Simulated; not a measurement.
# SiBi2: one candidate structure, part 2 of 4

Where does SiBi2 go from the start given, AlB2 type (P6/mmm, No. 191)?

DFT PBE, scalar-relativistic, plane waves, PAW. The steps go on from the part before.

## Step 4: Rough relaxation on the coarse mesh (candidate A)

input.yaml

```yaml
crystal:
  lattice:
    - [5.4217676521, 0.0, 0.0]
    - [-2.710883826, 4.6953885201, 0.0]
    - [0.0, 0.0, 3.3106537766]
  atoms:
    - { symbol: Si, position: [0.0, 0.0, 0.0] }
    - { symbol: Bi, position: [0.3333333333, 0.6666666667, 0.5] }
    - { symbol: Bi, position: [0.6666666667, 0.3333333333, 0.5] }
basis:
  ecutwfc: 420
kpoints:
  mp_grid: { grid: [6, 6, 6] }
hamiltonian:
  xc: pbe
scf:
  occupations: { method: gaussian, width: 0.1 }
  lower_state_search: "off"
output:
  forces: true
  stress: true
  eigenvalues: true
relax:
  adjacent_minimum: "off"
  f_tol: 0.04
  max_steps: 70
  cell: { stress_tol: 0.4 }
```

On the command line:

```sh
$ dft run input.yaml --threads 1 --pin off --max-ram 2560MiB --backend cpu --events-out ev --progress --plain --runs-dir out
```

Output:

```text
Warning: RAYON_NUM_THREADS=1 ignored (pool sized by the plan → 1); use --threads N
Engine: dft, x86_64-unknown-linux-gnu
Pseudopotentials: kind: paw
Pseudopotential: Si, paw, valence charge 4, recommended cutoff 420 eV (normal), Si.paw
Pseudopotential: Bi, paw, valence charge 15, recommended cutoff 420 eV (normal), Bi.paw
Functional definition: PBE
  parameter kappa = 0.804
  parameter beta = 0.06672455060314922
  exchange = pbe_x(kappa = kappa, mu = beta*pi^2/3)
  correlation = pbe_c(beta = beta)
Crystal: 3 atoms, lattice volume = 84.280 Å³
Basis set: ecut = 420 eV, 1661 PW (Γ), exchange–correlation on 80×80×48 points (8 copies of the dense FFT grid, shifted against one another)
Bands: 21, of which v1, the nominal top of the filled ones, is band 17 counted from 1 (16 counted from 0)
Symmetry: 24 space group operations
Space group: P6/mmm (ITA 191), of the structure as read, at distance tolerance 4.4e-5 Å
k-points: 28 of 216
Non-local potential: Si, projectors of the file, l = 0: 2, l = 1: 2, l = 2: 2
Non-local potential: Bi, projectors of the file, l = 0: 2, l = 1: 2, l = 2: 2, l = 3: 2
PAW form: soft (Blöchl's): semilocal exchange-correlation on the pseudo side does not see the compensation charge
PAW one-centre angular grid: Si, 110 points (default); XC on 64 Gauss nodes
PAW one-centre angular grid: Bi, 590 points (default); XC on 64 Gauss nodes
Initial density: superposition of atomic densities (neutral atoms: chi_scale 0, normalization atom), corrected by the library's trained network
Initial wavefunctions: pseudopotential atomic-orbital guess
Functional: x = pbe(κ = 0.804, μ = 0.2195149727645171), c = pbe(β = 0.06672455060314922)
SCF iter   1: F=—  HF=-25427.075420 eV  |F-HF|=—  |Δ(HF+E_count)|=         —  Δρ=2.34e-3  dr2=8.63e-3  ethr=1.77e-3  ⟨swp⟩=6.1  Hψ=2894  notcnv=0
preconditioner: auto → Kerker (q_TF=auto, 2.345 Å⁻¹)  [metal: Δε(μ)=0.059 eV  Ē_g=17.737 eV  σ=0.100 eV  W_gap=0.31  n_scr=26 (ndim 8)  ℏωp=23.6 eV  f_vac=0.000  D(μ)=2.83/eV (n_scr^D=26)]
SCF iter   2: F=—  HF=-25427.073141 eV  |F-HF|=—  |Δ(HF+E_count)|=   2.28e-3  Δρ=1.42e-3  dr2=3.12e-3  ethr=2.54e-5  ⟨swp⟩=1.8  Hψ=1096  notcnv=0
SCF iter   3: F=—  HF=-25427.072525 eV  |F-HF|=—  |Δ(HF+E_count)|=   6.16e-4  Δρ=3.28e-4  dr2=1.01e-4  ethr=9.17e-6  ⟨swp⟩=2.0  Hψ=717  notcnv=0
SCF iter   4: F=—  HF=-25427.072491 eV  |F-HF|=—  |Δ(HF+E_count)|=   3.40e-5  Δρ=1.25e-4  dr2=1.34e-5  ethr=2.96e-7  ⟨swp⟩=2.0  Hψ=976  notcnv=0
SCF iter   5: F=—  HF=-25427.072442 eV  |F-HF|=—  |Δ(HF+E_count)|=   4.88e-5  Δρ=2.80e-5  dr2=5.20e-7  ethr=3.94e-8  ⟨swp⟩=2.0  Hψ=1030  notcnv=0
SCF iter   6: F=-25427.072442 eV  HF=-25427.072442 eV  |F-HF|=2.43e-8  |Δ(HF+E_count)|=   2.05e-7  Δρ=7.30e-6  dr2=3.07e-8  ethr=2.94e-10  ⟨swp⟩=7.2  Hψ=3021  notcnv=0
SCF 1 converged in 6 iterations: F = -25427.072442 eV  dr2 = 3.07e-8
relax step   1: F+E_penalty+E_count = -25427.07244241 eV  Δ(F+E_penalty+E_count) = +0.000e0 eV  max|allowed force component| = 6.168e-17 eV/Å  Δτ_max = 0.0000 Å  P = +0.870 GPa  Ω = 84.280 Å³  (6 SCF iters, dr2 threshold 1.00e-7 eV, accepted)
Crystal: 3 atoms, lattice volume = 86.079 Å³
Basis set: ecut = 420 eV, 1697 PW (Γ), exchange–correlation on 80×80×48 points (8 copies of the dense FFT grid, shifted against one another)
Initial density: handed on by an earlier stage of this run
Initial wavefunctions: those handed on with the density
iter 1 solved again at ethr=2.39e-6 eV; its pass at ethr=3.10e-3 eV (dr2=8.14e-4 eV) is discarded
SCF iter   1: F=—  HF=-25427.084692 eV  |F-HF|=—  |Δ(HF+E_count)|=         —  Δρ=6.48e-4  dr2=8.41e-4  ethr=2.39e-6  ⟨swp⟩=2.6  Hψ=4037  notcnv=0
preconditioner: auto → Kerker (q_TF=auto, 2.337 Å⁻¹)  [metal: Δε(μ)=0.024 eV  Ē_g=17.678 eV  σ=0.100 eV  W_gap=0.13  n_scr=26 (ndim 8)  ℏωp=23.3 eV  f_vac=0.000  D(μ)=3.47/eV (n_scr^D=32)]
SCF iter   2: F=—  HF=-25427.084560 eV  |F-HF|=—  |Δ(HF+E_count)|=   1.32e-4  Δρ=3.78e-4  dr2=2.45e-4  ethr=2.39e-6  ⟨swp⟩=1.2  Hψ=595  notcnv=0
SCF iter   3: F=—  HF=-25427.084514 eV  |F-HF|=—  |Δ(HF+E_count)|=   4.68e-5  Δρ=1.00e-4  dr2=1.58e-5  ethr=7.19e-7  ⟨swp⟩=1.6  Hψ=620  notcnv=0
SCF iter   4: F=—  HF=-25427.084510 eV  |F-HF|=—  |Δ(HF+E_count)|=   3.24e-6  Δρ=2.74e-5  dr2=1.26e-6  ethr=4.66e-8  ⟨swp⟩=2.9  Hψ=1054  notcnv=0
SCF iter   5: F=-25427.084510 eV  HF=-25427.084510 eV  |F-HF|=4.13e-8  |Δ(HF+E_count)|=   1.20e-7  Δρ=8.28e-6  dr2=1.17e-7  ethr=8.82e-10  ⟨swp⟩=6.6  Hψ=2690  notcnv=0
SCF 2 converged in 5 iterations: F = -25427.084510 eV  dr2 = 1.17e-7
relax step   2: F+E_penalty+E_count = -25427.08451014 eV  Δ(F+E_penalty+E_count) = -1.207e-2 eV  max|allowed force component| = 1.789e-16 eV/Å  Δτ_max = 0.0000 Å  P = -0.097 GPa  Ω = 86.079 Å³  energy of the carried Pulay correction = -3.321e-4 eV  (5 SCF iters, dr2 threshold 3.00e-7 eV, accepted)
Crystal: 3 atoms, lattice volume = 89.868 Å³
Basis set: ecut = 420 eV, 1763 PW (Γ), exchange–correlation on 80×80×48 points (8 copies of the dense FFT grid, shifted against one another)
iter 1 solved again at ethr=1.16e-5 eV; its pass at ethr=3.10e-3 eV (dr2=3.95e-3 eV) is discarded
SCF iter   1: F=—  HF=-25427.134074 eV  |F-HF|=—  |Δ(HF+E_count)|=         —  Δρ=1.65e-3  dr2=4.14e-3  ethr=1.16e-5  ⟨swp⟩=2.1  Hψ=4157  notcnv=0
preconditioner: auto → none  [insulator: Δε(μ)=0.200 eV  Ē_g=7.266 eV  σ=0.100 eV  W_gap=0.81  n_scr=14 (ndim 8)  ℏωp=14.7 eV  f_vac=0.000  D(μ)=1.01/eV (n_scr^D=6)  ε∞_Penn≈5.1]
SCF iter   2: F=—  HF=-25427.133346 eV  |F-HF|=—  |Δ(HF+E_count)|=   7.29e-4  Δρ=6.98e-4  dr2=6.49e-4  ethr=1.16e-5  ⟨swp⟩=1.7  Hψ=635  notcnv=0
SCF iter   3: F=—  HF=-25427.133300 eV  |F-HF|=—  |Δ(HF+E_count)|=   4.57e-5  Δρ=1.10e-4  dr2=7.58e-6  ethr=1.91e-6  ⟨swp⟩=2.0  Hψ=703  notcnv=0
SCF iter   4: F=—  HF=-25427.133303 eV  |F-HF|=—  |Δ(HF+E_count)|=   2.99e-6  Δρ=2.29e-5  dr2=3.61e-7  ethr=2.23e-8  ⟨swp⟩=2.7  Hψ=1118  notcnv=0
iter 5 did not close the SCF: its close was put off for the readings that it lacked (scf_convergence_deferred on its scf_iter line)
SCF iter   5: F=-25427.133303 eV  HF=-25427.133303 eV  |F-HF|=3.02e-10  |Δ(HF+E_count)|=   6.48e-8  Δρ=3.57e-6  dr2=9.39e-9  ethr=1.06e-9  ⟨swp⟩=2.0  Hψ=1063  notcnv=0
SCF iter   6: F=-25427.133303 eV  HF=-25427.133303 eV  |F-HF|=5.97e-10  |Δ(HF+E_count)|=   4.59e-9  Δρ=1.06e-6  dr2=4.21e-10  ethr=2.76e-11  ⟨swp⟩=2.1  Hψ=1885  notcnv=0
SCF 3 converged in 6 iterations: F = -25427.133303 eV  dr2 = 4.21e-10
relax step   3: F+E_penalty+E_count = -25427.13330274 eV  Δ(F+E_penalty+E_count) = -4.879e-2 eV  max|allowed force component| = 1.264e-16 eV/Å  Δτ_max = 0.0000 Å  P = -2.050 GPa  Ω = 89.868 Å³  energy of the carried Pulay correction = -1.009e-3 eV  (6 SCF iters, dr2 threshold 3.00e-7 eV, accepted)
Crystal: 3 atoms, lattice volume = 89.462 Å³
Basis set: ecut = 420 eV, 1715 PW (Γ), exchange–correlation on 80×80×48 points (8 copies of the dense FFT grid, shifted against one another)
iter 1 solved again at ethr=4.46e-5 eV; its pass at ethr=3.10e-3 eV (dr2=1.52e-2 eV) is discarded
SCF iter   1: F=—  HF=-25427.082764 eV  |F-HF|=—  |Δ(HF+E_count)|=         —  Δρ=2.56e-3  dr2=1.59e-2  ethr=4.46e-5  ⟨swp⟩=1.9  Hψ=4055  notcnv=0
preconditioner: auto → Kerker (q_TF=auto, 2.322 Å⁻¹)  [metal: Δε(μ)=0.040 eV  Ē_g=7.395 eV  σ=0.100 eV  W_gap=0.22  n_scr=14 (ndim 8)  ℏωp=14.7 eV  f_vac=0.000  D(μ)=2.48/eV (n_scr^D=14)]
SCF iter   2: F=—  HF=-25427.080148 eV  |F-HF|=—  |Δ(HF+E_count)|=   2.62e-3  Δρ=1.53e-3  dr2=4.90e-3  ethr=4.46e-5  ⟨swp⟩=1.1  Hψ=591  notcnv=0
SCF iter   3: F=—  HF=-25427.078776 eV  |F-HF|=—  |Δ(HF+E_count)|=   1.37e-3  Δρ=2.86e-4  dr2=1.33e-4  ethr=1.44e-5  ⟨swp⟩=2.0  Hψ=639  notcnv=0
SCF iter   4: F=—  HF=-25427.078726 eV  |F-HF|=—  |Δ(HF+E_count)|=   5.02e-5  Δρ=7.22e-5  dr2=4.65e-6  ethr=3.92e-7  ⟨swp⟩=2.8  Hψ=1048  notcnv=0
SCF iter   5: F=—  HF=-25427.078726 eV  |F-HF|=—  |Δ(HF+E_count)|=   1.78e-7  Δρ=2.54e-5  dr2=6.20e-7  ethr=1.37e-8  ⟨swp⟩=2.8  Hψ=1112  notcnv=0
SCF iter   6: F=-25427.078726 eV  HF=-25427.078726 eV  |F-HF|=1.36e-8  |Δ(HF+E_count)|=   1.74e-7  Δρ=4.32e-6  dr2=2.99e-8  ethr=8.82e-10  ⟨swp⟩=6.9  Hψ=2662  notcnv=0
SCF 4 converged in 6 iterations: F = -25427.078726 eV  dr2 = 2.99e-8
relax step   4: F+E_penalty+E_count = -25427.07872628 eV  Δ(F+E_penalty+E_count) = +5.458e-2 eV  max|allowed force component| = 5.551e-17 eV/Å  Δτ_max = 0.0000 Å  P = -1.222 GPa  Ω = 89.462 Å³  energy of the carried Pulay correction = -9.374e-4 eV  (6 SCF iters, dr2 threshold 3.00e-7 eV, rejected (line search))
Crystal: 3 atoms, lattice volume = 84.824 Å³
Basis set: ecut = 420 eV, 1667 PW (Γ), exchange–correlation on 80×80×48 points (8 copies of the dense FFT grid, shifted against one another)
iter 1 solved again at ethr=6.64e-5 eV; its pass at ethr=3.10e-3 eV (dr2=2.26e-2 eV) is discarded
SCF iter   1: F=—  HF=-25427.168084 eV  |F-HF|=—  |Δ(HF+E_count)|=         —  Δρ=2.82e-3  dr2=2.27e-2  ethr=6.64e-5  ⟨swp⟩=1.2  Hψ=3933  notcnv=0
preconditioner: auto → none  [insulator: Δε(μ)=0.110 eV  Ē_g=17.773 eV  σ=0.100 eV  W_gap=0.55  n_scr=14 (ndim 8)  ℏωp=23.5 eV  f_vac=0.000  D(μ)=1.68/eV (n_scr^D=6)  ε∞_Penn≈2.7]
SCF iter   2: F=—  HF=-25427.162830 eV  |F-HF|=—  |Δ(HF+E_count)|=   5.25e-3  Δρ=1.01e-3  dr2=1.79e-3  ethr=6.64e-5  ⟨swp⟩=1.9  Hψ=657  notcnv=0
SCF iter   3: F=—  HF=-25427.162373 eV  |F-HF|=—  |Δ(HF+E_count)|=   4.56e-4  Δρ=2.10e-4  dr2=4.43e-5  ethr=5.26e-6  ⟨swp⟩=2.0  Hψ=674  notcnv=0
SCF iter   4: F=—  HF=-25427.162387 eV  |F-HF|=—  |Δ(HF+E_count)|=   1.36e-5  Δρ=5.13e-5  dr2=1.08e-6  ethr=1.30e-7  ⟨swp⟩=2.1  Hψ=769  notcnv=0
SCF iter   5: F=—  HF=-25427.162429 eV  |F-HF|=—  |Δ(HF+E_count)|=   4.16e-5  Δρ=1.32e-5  dr2=1.29e-7  ethr=3.17e-9  ⟨swp⟩=2.0  Hψ=1069  notcnv=0
SCF iter   6: F=—  HF=-25427.162428 eV  |F-HF|=—  |Δ(HF+E_count)|=   2.75e-8  Δρ=1.92e-6  dr2=2.01e-9  ethr=3.80e-10  ⟨swp⟩=2.0  Hψ=1049  notcnv=0
SCF iter   7: F=-25427.162429 eV  HF=-25427.162429 eV  |F-HF|=6.18e-11  |Δ(HF+E_count)|=   1.76e-9  Δρ=3.50e-7  dr2=5.35e-11  ethr=5.65e-12  ⟨swp⟩=5.9  Hψ=2657  notcnv=0
SCF 5 converged in 7 iterations: F = -25427.162429 eV  dr2 = 5.35e-11
relax step   5: F+E_penalty+E_count = -25427.16242850 eV  Δ(F+E_penalty+E_count) = -2.913e-2 eV  max|allowed force component| = 9.252e-17 eV/Å  Δτ_max = 0.0000 Å  P = +0.743 GPa  Ω = 84.824 Å³  energy of the carried Pulay correction = -1.004e-4 eV  (7 SCF iters, accepted)
Crystal: 3 atoms, lattice volume = 86.092 Å³
Basis set: ecut = 420 eV, 1679 PW (Γ), exchange–correlation on 80×80×48 points (8 copies of the dense FFT grid, shifted against one another)
iter 1 solved again at ethr=2.27e-6 eV; its pass at ethr=3.10e-3 eV (dr2=7.72e-4 eV) is discarded
SCF iter   1: F=—  HF=-25427.167781 eV  |F-HF|=—  |Δ(HF+E_count)|=         —  Δρ=5.27e-4  dr2=8.20e-4  ethr=2.27e-6  ⟨swp⟩=2.1  Hψ=4013  notcnv=0
preconditioner: auto → Kerker (q_TF=auto, 2.337 Å⁻¹)  [metal: Δε(μ)=0.073 eV  Ē_g=17.791 eV  σ=0.100 eV  W_gap=0.39  n_scr=14 (ndim 8)  ℏωp=23.3 eV  f_vac=0.000  D(μ)=2.15/eV (n_scr^D=8)]
SCF iter   2: F=—  HF=-25427.167647 eV  |F-HF|=—  |Δ(HF+E_count)|=   1.34e-4  Δρ=3.02e-4  dr2=2.40e-4  ethr=2.27e-6  ⟨swp⟩=1.1  Hψ=591  notcnv=0
SCF iter   3: F=—  HF=-25427.167563 eV  |F-HF|=—  |Δ(HF+E_count)|=   8.45e-5  Δρ=6.50e-5  dr2=7.91e-6  ethr=7.04e-7  ⟨swp⟩=1.8  Hψ=631  notcnv=0
SCF iter   4: F=—  HF=-25427.167561 eV  |F-HF|=—  |Δ(HF+E_count)|=   2.38e-6  Δρ=1.74e-5  dr2=3.05e-7  ethr=2.33e-8  ⟨swp⟩=2.1  Hψ=732  notcnv=0
SCF iter   5: F=-25427.167561 eV  HF=-25427.167561 eV  |F-HF|=6.84e-9  |Δ(HF+E_count)|=   1.78e-8  Δρ=5.97e-6  dr2=4.12e-8  ethr=8.82e-10  ⟨swp⟩=6.0  Hψ=2677  notcnv=0
SCF 6 converged in 5 iterations: F = -25427.167561 eV  dr2 = 4.12e-8
relax step   6: F+E_penalty+E_count = -25427.16756057 eV  Δ(F+E_penalty+E_count) = -5.132e-3 eV  max|allowed force component| = 4.934e-17 eV/Å  Δτ_max = 0.0000 Å  P = -0.000 GPa  Ω = 86.092 Å³  energy of the carried Pulay correction = -3.337e-4 eV  (5 SCF iters, dr2 threshold 3.00e-7 eV, accepted)
Initial wavefunctions: pseudopotential atomic-orbital guess (no wavefunctions were taken with the density)
iter 1 solved again at ethr=1.52e-7 eV; its pass at ethr=3.10e-3 eV (dr2=5.18e-5 eV) is discarded
SCF iter   1: F=—  HF=-25427.167110 eV  |F-HF|=—  |Δ(HF+E_count)|=         —  Δρ=4.14e-4  dr2=3.78e-6  ethr=1.52e-7  ⟨swp⟩=3.4  Hψ=4707  notcnv=0
preconditioner: auto → Kerker (q_TF=auto, 2.337 Å⁻¹)  [metal: Δε(μ)=0.080 eV  Ē_g=17.782 eV  σ=0.100 eV  W_gap=0.43  n_scr=14 (ndim 8)  ℏωp=23.3 eV  f_vac=0.000  D(μ)=2.11/eV (n_scr^D=8)]
SCF iter   2: F=—  HF=-25427.167711 eV  |F-HF|=—  |Δ(HF+E_count)|=   6.01e-4  Δρ=2.10e-4  dr2=9.89e-7  ethr=1.11e-8  ⟨swp⟩=1.5  Hψ=627  notcnv=0
SCF iter   3: F=—  HF=-25427.167996 eV  |F-HF|=—  |Δ(HF+E_count)|=   2.86e-4  Δρ=2.05e-6  dr2=2.79e-9  ethr=2.91e-9  ⟨swp⟩=1.8  Hψ=729  notcnv=0
SCF iter   4: F=-25427.167996 eV  HF=-25427.167996 eV  |F-HF|=9.20e-10  |Δ(HF+E_count)|=  2.69e-10  Δρ=9.08e-7  dr2=6.87e-10  ethr=5.65e-12  ⟨swp⟩=6.4  Hψ=2794  notcnv=0
SCF 7 converged in 4 iterations: F = -25427.167996 eV  dr2 = 6.87e-10
relax step   7: F+E_penalty+E_count = -25427.16799635 eV  Δ(F+E_penalty+E_count) = -4.358e-4 eV  max|allowed force component| = 7.401e-17 eV/Å  Δτ_max = 0.0000 Å  P = -0.002 GPa  Ω = 86.092 Å³  stress off target by 2.99e-2 GPa  SCF on the basis re-selected at this cell (its energy is not comparable with the rows above)  (4 SCF iters)
basis re-selected at this cell: Δ(F+E_penalty+E_count) = -4.358e-4 eV, ΔP = -0.002 GPa vs the last step (what re-selecting the basis moved, of the pressure what is left beyond the Pulay correction that the steps carried, after the strain that the cell walked since its last selection, with what the two solves' SCF thresholds leave and, on support functions, any second-order correction that the steps lacked; it is no measure of the basis error at this ecutwfc). This SCF's stress stands 2.99e-2 GPa from its target on what of the cell is left free (relax.cell.stress_tol is 4.00e-1 GPa) and its largest allowed force component is 7.40e-17 eV/Å (relax.f_tol is 4.00e-2 eV/Å): within both
SCF converged after 4 iterations
Free energy (F): -25427.167996 eV
Harris-Foulkes:  -25427.167996 eV  (|F-HF|=9.20e-10)
Internal energy: -25427.157442 eV  (E = F + TS)
E sigma→0 (E₀):  -25427.162719 eV
Entropy (-TS):   -0.010554 eV (-3.518 meV/atom)
Fermi energy:    9.787251 eV
--- Per-component energies (eV) ---
  E_band       = -197.864292
  E_kinetic    = 639.620819
  E_local      = -3280.002155  (includes V_loc(G=0)·N_el)
  E_nonlocal   = 1145.608050
  E_hartree    = 1101.477620
  E_xc         = -356.458215
  E_vxc        = -333.299833  (∫ρ·V_xc dr)
  E_paw        = -21837.338775  (= ΣΔE_a)
  E_vpaw       = -572.745607  (= ΣTr[D̂ρ^β])
  E_aug_tail   = -0.000866  (compensation charges beyond the density's cutoff)
  E_ewald      = -2840.063919
  E_smearing   = -0.010554  (= −TS)
  E_closure    = -0.000000  (closes the sum)
  Σ components = -25427.167996   (vs F -25427.167996, Δ=0.00e0)
--- Forces (eV/Å), atoms counted from 1 ---
  atom   1  Si     0.00000000    -0.00000000     0.00000000
  atom   2  Bi    -0.00000000    -0.00000000    -0.00000000
  atom   3  Bi     0.00000000     0.00000000     0.00000000
  max |Σ_I F_I| component: 9.25e-18 eV/Å
--- Stress (GPa, compression-positive) ---
        0.011739      -0.000000       0.000000
       -0.000000       0.011739      -0.000000
        0.000000      -0.000000      -0.029933
  P = ⅓ Tr σ = -0.0022 GPa (-0.022 kbar)
--- Band table (eV; the first three rows and the last of 28) ---
  k-point 0: bands = ["-13.3264", "-13.2292", "-13.0858", "-13.0858", "-12.9940", "-12.9940", "-12.9835", "-12.9835", "-12.9315", "-12.9315", "-3.4263", "-0.3935", "2.7790", "6.2098", "6.2098", "7.1097", "7.1097", "13.3480", "14.5895", "14.5895", "16.1888"]
  k-point 1: bands = ["-13.2235", "-13.1184", "-13.0821", "-13.0821", "-13.0224", "-13.0224", "-12.9906", "-12.9906", "-12.9651", "-12.9651", "-3.0142", "0.0006", "3.0973", "6.6444", "6.6444", "7.5279", "7.5279", "10.1364", "13.5206", "13.8370", "14.5198"]
  k-point 2: bands = ["-13.1007", "-13.1007", "-13.0729", "-13.0729", "-13.0339", "-13.0339", "-13.0172", "-12.9818", "-12.9818", "-12.8941", "-1.8599", "1.1113", "3.6814", "6.8384", "7.7681", "7.7681", "8.7402", "8.7402", "9.5692", "10.0706", "13.1122"]
  k-point 27: bands = ["-13.1476", "-13.1344", "-13.1031", "-13.1031", "-13.0582", "-13.0471", "-13.0471", "-12.9101", "-12.8228", "-12.8228", "0.3207", "0.3207", "4.2649", "5.6248", "5.6248", "5.9733", "10.1161", "10.6694", "10.6694", "11.2265", "11.2265"]
--- Relaxed structure (6 steps of the walk, 5 accepted, 1 SCFs on fresh bases) ---
  F+E_penalty+E_count = -25427.16799635 eV   max|allowed force component| = 7.401e-17 eV/Å   (the final SCF, on the basis selected at the relaxed cell)
  cell:  # Å, volume = 86.0916 Å³
    - [5.650887973244512, -3.0087388297719416e-11, 0.0]
    - [-2.8254439865961998, 4.893812538784751, 0.0]
    - [0.0, 0.0, 3.113124628301505]
  atoms:
    - { symbol: Si, position: [1.2514565624464455e-34, 1.5951241371036416e-34, 0.0] }
    - { symbol: Bi, position: [0.3333333333333334, 0.6666666666666667, 0.5000000000000001] }
    - { symbol: Bi, position: [0.6666666666666666, 0.33333333333333337, 0.5000000000000001] }
```

Wall time 32 s (1 thread of AMD EPYC 7R43 (Zen 3), shared host); peak memory 0.42 GiB.

The steps of the relaxation:

```
step  energy from step 1 (eV/cell)  largest force component (eV/Å)  pressure (GPa)  volume (Å³)
   1                        0.0000                          0.0000            0.87        84.28
   2                       -0.0121                          0.0000           -0.10        86.08
   3                       -0.0609                          0.0000           -2.05        89.87
   4                       -0.0063                          0.0000           -1.22        89.46
   5                       -0.0900                          0.0000            0.74        84.82
   6                       -0.0951                          0.0000            0.00        86.09
   7                       -0.0956                          0.0000            0.00        86.09
```

Step 1 is the start. Step 7 repeats the geometry before it on a plane-wave basis chosen anew for that cell, so its energy need not be comparable with the rows above. Step 4 was tried and not accepted.

|  | before | after | change |
| --- | --- | --- | --- |
| a (Å) | 5.422 | 5.651 | +4.2 % |
| b (Å) | 5.422 | 5.651 | +4.2 % |
| c (Å) | 3.311 | 3.113 | -6.0 % |
| volume (Å³/atom) | 28.09 | 28.70 | +2.1 % |
| shortest distance (Å) | 3.130 | 3.113 | -0.5 % |
| space group (0.01 Å) | P6/mmm | P6/mmm | same |

Forces and stress were held to the start's 24 operations: a distortion of lower symmetry was not tested.

(Continued in part 3 of 4.)
